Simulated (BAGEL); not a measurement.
# UHF/6-31G(d) (density fitting with cc-pvqz-jkfit, spherical functions) run of C2H5FNSi (SMILES C=C[Si](N)F)

What is the vertical ionisation energy of C2H5FNSi at UHF/6-31G* (density fitting with cc-pvqz-jkfit, spherical functions)? 

Program for the calculation: BAGEL 1.2.2.

3 further runs of the same task are left out: 2 that didn't finish, 1 set aside as unsound or not needed.

### 1 Starting point

The species is C2H5FNSi (10 atoms), meant as a doublet with charge 0. SMILES: `C=C[Si](N)F`. The coordinates come from a PBE0-D4/def2-TZVP relaxation. This is one conformer, not always the lowest.

Bond lengths: C1–C2 1.333 Å, C2–Si3 1.847 Å, Si3–N4 1.701 Å, Si3–F5 1.613 Å, C1–H6 1.086 Å, C1–H7 1.086 Å, C2–H8 1.088 Å, N4–H9 1.005 Å, N4–H10 1.009 Å. Some angles: C1–C2–Si3 123.0°, C2–Si3–N4 109.0°, C2–Si3–F5 107.0°, N4–Si3–F5 114.5°, C1–C2–H8 118.8°, Si3–C2–H8 118.1°, C2–C1–H6 122.1°, C2–C1–H7 121.6°, Si3–N4–H9 122.4°, Si3–N4–H10 121.7°.

### 2 A single-point energy at UHF/6-31G(d) (density fitting with cc-pvqz-jkfit, spherical functions)

File calc.json:

```json
{ "bagel": [

{
  "title": "molecule",
  "basis": "6-31gs.json",
  "df_basis": "cc-pvqz-jkfit",
  "angstrom": true,
  "geometry": [
    { "atom": "C", "xyz": [      -0.738300,       1.181200,      -0.941900 ] },
    { "atom": "C", "xyz": [      -0.674200,      -0.150400,      -0.917000 ] },
    { "atom": "Si", "xyz": [       0.666000,      -1.076600,      -0.046200 ] },
    { "atom": "N", "xyz": [       1.160300,      -0.187000,       1.316700 ] },
    { "atom": "F", "xyz": [       0.086700,      -2.544300,       0.286300 ] },
    { "atom": "H", "xyz": [      -1.512500,       1.711600,      -1.489100 ] },
    { "atom": "H", "xyz": [      -0.013900,       1.795400,      -0.414600 ] },
    { "atom": "H", "xyz": [      -1.408300,      -0.721500,      -1.482200 ] },
    { "atom": "H", "xyz": [       2.016600,      -0.382500,       1.806100 ] },
    { "atom": "H", "xyz": [       0.500900,       0.322900,       1.884900 ] }
  ]
},

{ "title": "uhf", "nopen": 1 },

{ "title": "print", "file": "orbitals.molden", "orbitals": true }

]}
```

The basis set 6-31G* is read from a file made from the Basis Set Exchange's data (not shown).

Started as:

```
$ BAGEL_NUM_THREADS=1 BAGEL calc.json > calc.out
```

The log of the run:

```text
* using 1 threads per process

  ===============================================================
  ===============================================================

  *** Geometry ***

  { "atom" : "C", "xyz" : [     -1.395185,      2.232144,     -1.779933 ] },
  { "atom" : "C", "xyz" : [     -1.274053,     -0.284215,     -1.732879 ] },
  { "atom" : "Si", "xyz" : [      1.258558,     -2.034479,     -0.087305 ] },
  { "atom" : "N", "xyz" : [      2.192649,     -0.353379,      2.488202 ] },
  { "atom" : "F", "xyz" : [      0.163839,     -4.808030,      0.541029 ] },
  { "atom" : "H", "xyz" : [     -2.858211,      3.234455,     -2.813991 ] },
  { "atom" : "H", "xyz" : [     -0.026267,      3.392814,     -0.783480 ] },
  { "atom" : "H", "xyz" : [     -2.661301,     -1.363437,     -2.800952 ] },
  { "atom" : "H", "xyz" : [      3.810822,     -0.722820,      3.413034 ] },
  { "atom" : "H", "xyz" : [      0.946564,      0.610193,      3.561945 ] },

  Number of auxiliary basis functions:      827

  Since a DF basis is specified, we compute 2- and 3-index integrals:
    o Being stored without compression. Storage requirement is 0.047 GB

  Number of basis functions:       84
  Number of electrons      :       47

    * METHOD: MOLECULE                             0.82

  *** Open-shell HF ***

  === Nuclear Repulsion ===
   219.1514215216

      * DIIS with orbital gradients will be used.

  === UHF iteration (6-31gs.json) ===
      0       -521.18958698          0.04274422           0.28
      1       -521.39707802          0.02394322           0.28
      2       -521.45217103          0.01362677           0.28
      3       -521.47729889          0.00120065           0.30
      4       -521.47823544          0.00050021           0.31
      5       -521.47845829          0.00017514           0.31
      6       -521.47859777          0.00007192           0.30
      7       -521.47866324          0.00004711           0.29
      8       -521.47873147          0.00003847           0.30
      9       -521.47882634          0.00003654           0.29
     10       -521.47895511          0.00003520           0.30
     11       -521.47914201          0.00003411           0.31
     12       -521.47920231          0.00003217           0.30
     13       -521.47948710          0.00003762           0.31
     14       -521.47947573          0.00001855           0.30
     15       -521.47950534          0.00002442           0.32
     16       -521.47950670          0.00000921           0.30
     17       -521.47950864          0.00000347           0.31
     18       -521.47950871          0.00000141           0.32
     19       -521.47950868          0.00000072           0.32
     20       -521.47950866          0.00000061           0.33
     21       -521.47950866          0.00000060           0.33
     22       -521.47950868          0.00000055           0.32
     23       -521.47950870          0.00000045           0.33
     24       -521.47950873          0.00000025           0.33
     25       -521.47950873          0.00000013           0.34
     26       -521.47950873          0.00000007           0.34
     27       -521.47950873          0.00000003           0.34
     28       -521.47950873          0.00000002           0.34
     29       -521.47950873          0.00000001           0.35
     30       -521.47950873          0.00000001           0.34
    * SCF iteration converged.

    * S^2 (UHF) is 0.8653

    * Permanent dipole moment:
           (   -0.140441,    -0.804079,    -0.279476) a.u.

    * METHOD: UHF                                 10.01

    * METHOD: PRINT                                0.02

  ===============================================================
```

Run time: 11 s. Hardware: 1 thread of Arm Neoverse V1, shared host; peak memory 0.18 GiB.

### 3 The singlet cation

File input.json:

```json
{ "bagel" : [

{
  "title" : "molecule",
  "basis" : "6-31gs.json",
  "df_basis" : "cc-pvqz-jkfit",
  "angstrom" : "true",
  "geometry" : [
    { "atom" : "C", "xyz" : [   -0.738300,    1.181200,   -0.941900 ] },
    { "atom" : "C", "xyz" : [   -0.674200,   -0.150400,   -0.917000 ] },
    { "atom" : "Si", "xyz" : [    0.666000,   -1.076600,   -0.046200 ] },
    { "atom" : "N", "xyz" : [    1.160300,   -0.187000,    1.316700 ] },
    { "atom" : "F", "xyz" : [    0.086700,   -2.544300,    0.286300 ] },
    { "atom" : "H", "xyz" : [   -1.512500,    1.711600,   -1.489100 ] },
    { "atom" : "H", "xyz" : [   -0.013900,    1.795400,   -0.414600 ] },
    { "atom" : "H", "xyz" : [   -1.408300,   -0.721500,   -1.482200 ] },
    { "atom" : "H", "xyz" : [    2.016600,   -0.382500,    1.806100 ] },
    { "atom" : "H", "xyz" : [    0.500900,    0.322900,    1.884900 ] }
  ]
},
{ "title" : "hf", "charge" : 1 },
{ "title" : "print", "file" : "orbitals.molden", "orbitals" : "true" }

]}
```

The basis set 6-31G* is read from a file made from the Basis Set Exchange's data (not shown).

Started as:

```
$ BAGEL_NUM_THREADS=1 BAGEL input.json > input.out
```

The log of the run:

```text
* using 1 threads per process

  ===============================================================
  ===============================================================

  *** Geometry ***

  { "atom" : "C", "xyz" : [     -1.395185,      2.232144,     -1.779933 ] },
  { "atom" : "C", "xyz" : [     -1.274053,     -0.284215,     -1.732879 ] },
  { "atom" : "Si", "xyz" : [      1.258558,     -2.034479,     -0.087305 ] },
  { "atom" : "N", "xyz" : [      2.192649,     -0.353379,      2.488202 ] },
  { "atom" : "F", "xyz" : [      0.163839,     -4.808030,      0.541029 ] },
  { "atom" : "H", "xyz" : [     -2.858211,      3.234455,     -2.813991 ] },
  { "atom" : "H", "xyz" : [     -0.026267,      3.392814,     -0.783480 ] },
  { "atom" : "H", "xyz" : [     -2.661301,     -1.363437,     -2.800952 ] },
  { "atom" : "H", "xyz" : [      3.810822,     -0.722820,      3.413034 ] },
  { "atom" : "H", "xyz" : [      0.946564,      0.610193,      3.561945 ] },

  Number of auxiliary basis functions:      827

  Since a DF basis is specified, we compute 2- and 3-index integrals:
    o Being stored without compression. Storage requirement is 0.047 GB

  Number of basis functions:       84
  Number of electrons      :       47

    * METHOD: MOLECULE                             0.88

  *** RHF ***

  === Nuclear Repulsion ===
   219.1514215216

      * DIIS with orbital gradients will be used.

  === RHF iteration (6-31gs.json) ===
      0       -520.92858255          0.02192168           0.19
      1       -521.11244559          0.01324320           0.18
      2       -521.19612587          0.00172946           0.18
      3       -521.19838140          0.00064327           0.18
      4       -521.19868234          0.00019963           0.18
      5       -521.19875299          0.00008629           0.18
      6       -521.19876609          0.00004060           0.18
      7       -521.19876909          0.00001285           0.17
      8       -521.19876940          0.00000473           0.18
      9       -521.19876942          0.00000249           0.18
     10       -521.19876943          0.00000099           0.18
     11       -521.19876943          0.00000043           0.18
     12       -521.19876943          0.00000017           0.18
     13       -521.19876943          0.00000008           0.18
     14       -521.19876943          0.00000004           0.18
     15       -521.19876943          0.00000002           0.18
     16       -521.19876943          0.00000001           0.18
     17       -521.19876943          0.00000000           0.18
    * SCF iteration converged.

    * Permanent dipole moment:
           (   -0.919589,    -0.945874,     0.290773) a.u.

    * METHOD: HF                                   3.57

    * METHOD: PRINT                                0.02

  ===============================================================
```

Wall time 4.8 s (1 thread of Arm Neoverse V1, shared host); peak memory 0.18 GiB.

### 4 Results

Level: UHF/6-31G* (density fitting with cc-pvqz-jkfit, spherical functions).

```
                                          quantity          value
                    doublet C2H5FNSi: total energy  -521.47951 Eh
                   doublet C2H5FNSi: dipole moment         2.19 D
                            doublet C2H5FNSi: ⟨S²⟩          0.865
                      singlet cation: total energy  -521.19877 Eh
                       singlet cation: HOMO energy      -16.09 eV
                       singlet cation: LUMO energy       -6.52 eV
                     singlet cation: HOMO–LUMO gap        9.57 eV
vertical ionisation energy (to the singlet cation)       7.639 eV
```

**Reading.** Removing an electron at fixed nuclei costs 7.64 eV (737 kJ/mol). Only the singlet of the ionised species was computed; a triplet could lie lower. ⟨S²⟩ (doublet C2H5FNSi) is 0.87 where a pure doublet has 0.75: the reference is spin-contaminated.
